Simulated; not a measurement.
Predict the output of the script below (the Python package of the program (0.2.0)).

The script, `bde_ch4bfo2.py`:
```python
'''X-H bond energies of CH4BFO2 without relaxation.'''

import dft as az

BASIS_SET = 'def2-SVP'
XC = 'PBE0'


def single_point(molecule, charge=0, unpaired=0):
    calc = (
        molecule.calculation()
        .basis(gaussian=BASIS_SET)
        .functional(XC)
    )
    if charge:
        calc = calc.charge(charge)
    if unpaired:
        calc = calc.spin('collinear', total=unpaired)
    report = calc.run(threads=1, backend='cpu').report
    if report['published_state_doubts']:
        print('  doubts:', report['published_state_doubts'])
    return report['free_energy_ev']

def without(molecule, index):
    rest = az.Crystal.molecule()
    for i, site in enumerate(molecule.cartesian_sites):
        if i != index:
            rest = rest.atom(site.symbol, site.position_ang)
    return rest

geometry_ang = [
    ('O', [0.5256, 1.5618, -0.4473]),
    ('B', [0.3456, 0.1585, -0.2905]),
    ('O', [1.208, -0.7369, -1.0314]),
    ('C', [-0.6785, -0.4181, 0.6869]),
    ('F', [-2.0056, -0.0477, 0.2447]),
    ('H', [-0.1237, 1.8407, -1.2173]),
    ('H', [2.0465, -0.8569, -0.4138]),
    ('H', [-0.6557, -1.5199, 0.6929]),
    ('H', [-0.5736, -0.0278, 1.7587]),
]
geometry = az.Crystal.molecule()
for symbol, xyz in geometry_ang:
    geometry = geometry.atom(symbol, xyz)

whole = single_point(geometry, 0)
hydrogen = single_point(az.Crystal.molecule().atom('H', (0, 0, 0)), 0, 1)
print(f'E(molecule) = {whole:.5f} eV, E(H) = {hydrogen:.5f} eV')
for index in [6, 8]:
    radical = single_point(without(geometry, index), 0, 1)
    print(f'H{index}: homolysis {96.485332 * (radical + hydrogen - whole):.1f} kJ/mol')
    anion = single_point(without(geometry, index), -1)
    print(f'H{index}: loss of a proton {96.485332 * (anion - whole):.1f} kJ/mol')
```

Running `python bde_ch4bfo2.py` prints:
```text
E(molecule) = -8574.83300 eV, E(H) = -13.61361 eV
H6: homolysis 413.9 kJ/mol
H6: loss of a proton 1525.8 kJ/mol
H8: homolysis 435.7 kJ/mol
H8: loss of a proton 1686.9 kJ/mol
```

Total energies depend on the basis set; only differences at equal settings carry meaning. The geometry is a force-field or estimated start, not a minimum of this method, and the basis set is short of its limit. All parts are taken at fixed geometry, without zero-point energy. Anions want diffuse functions, which this basis lacks. Finished in 16 s on 1 thread of Arm Neoverse V1, on a shared host, peak memory 0.26 GiB.
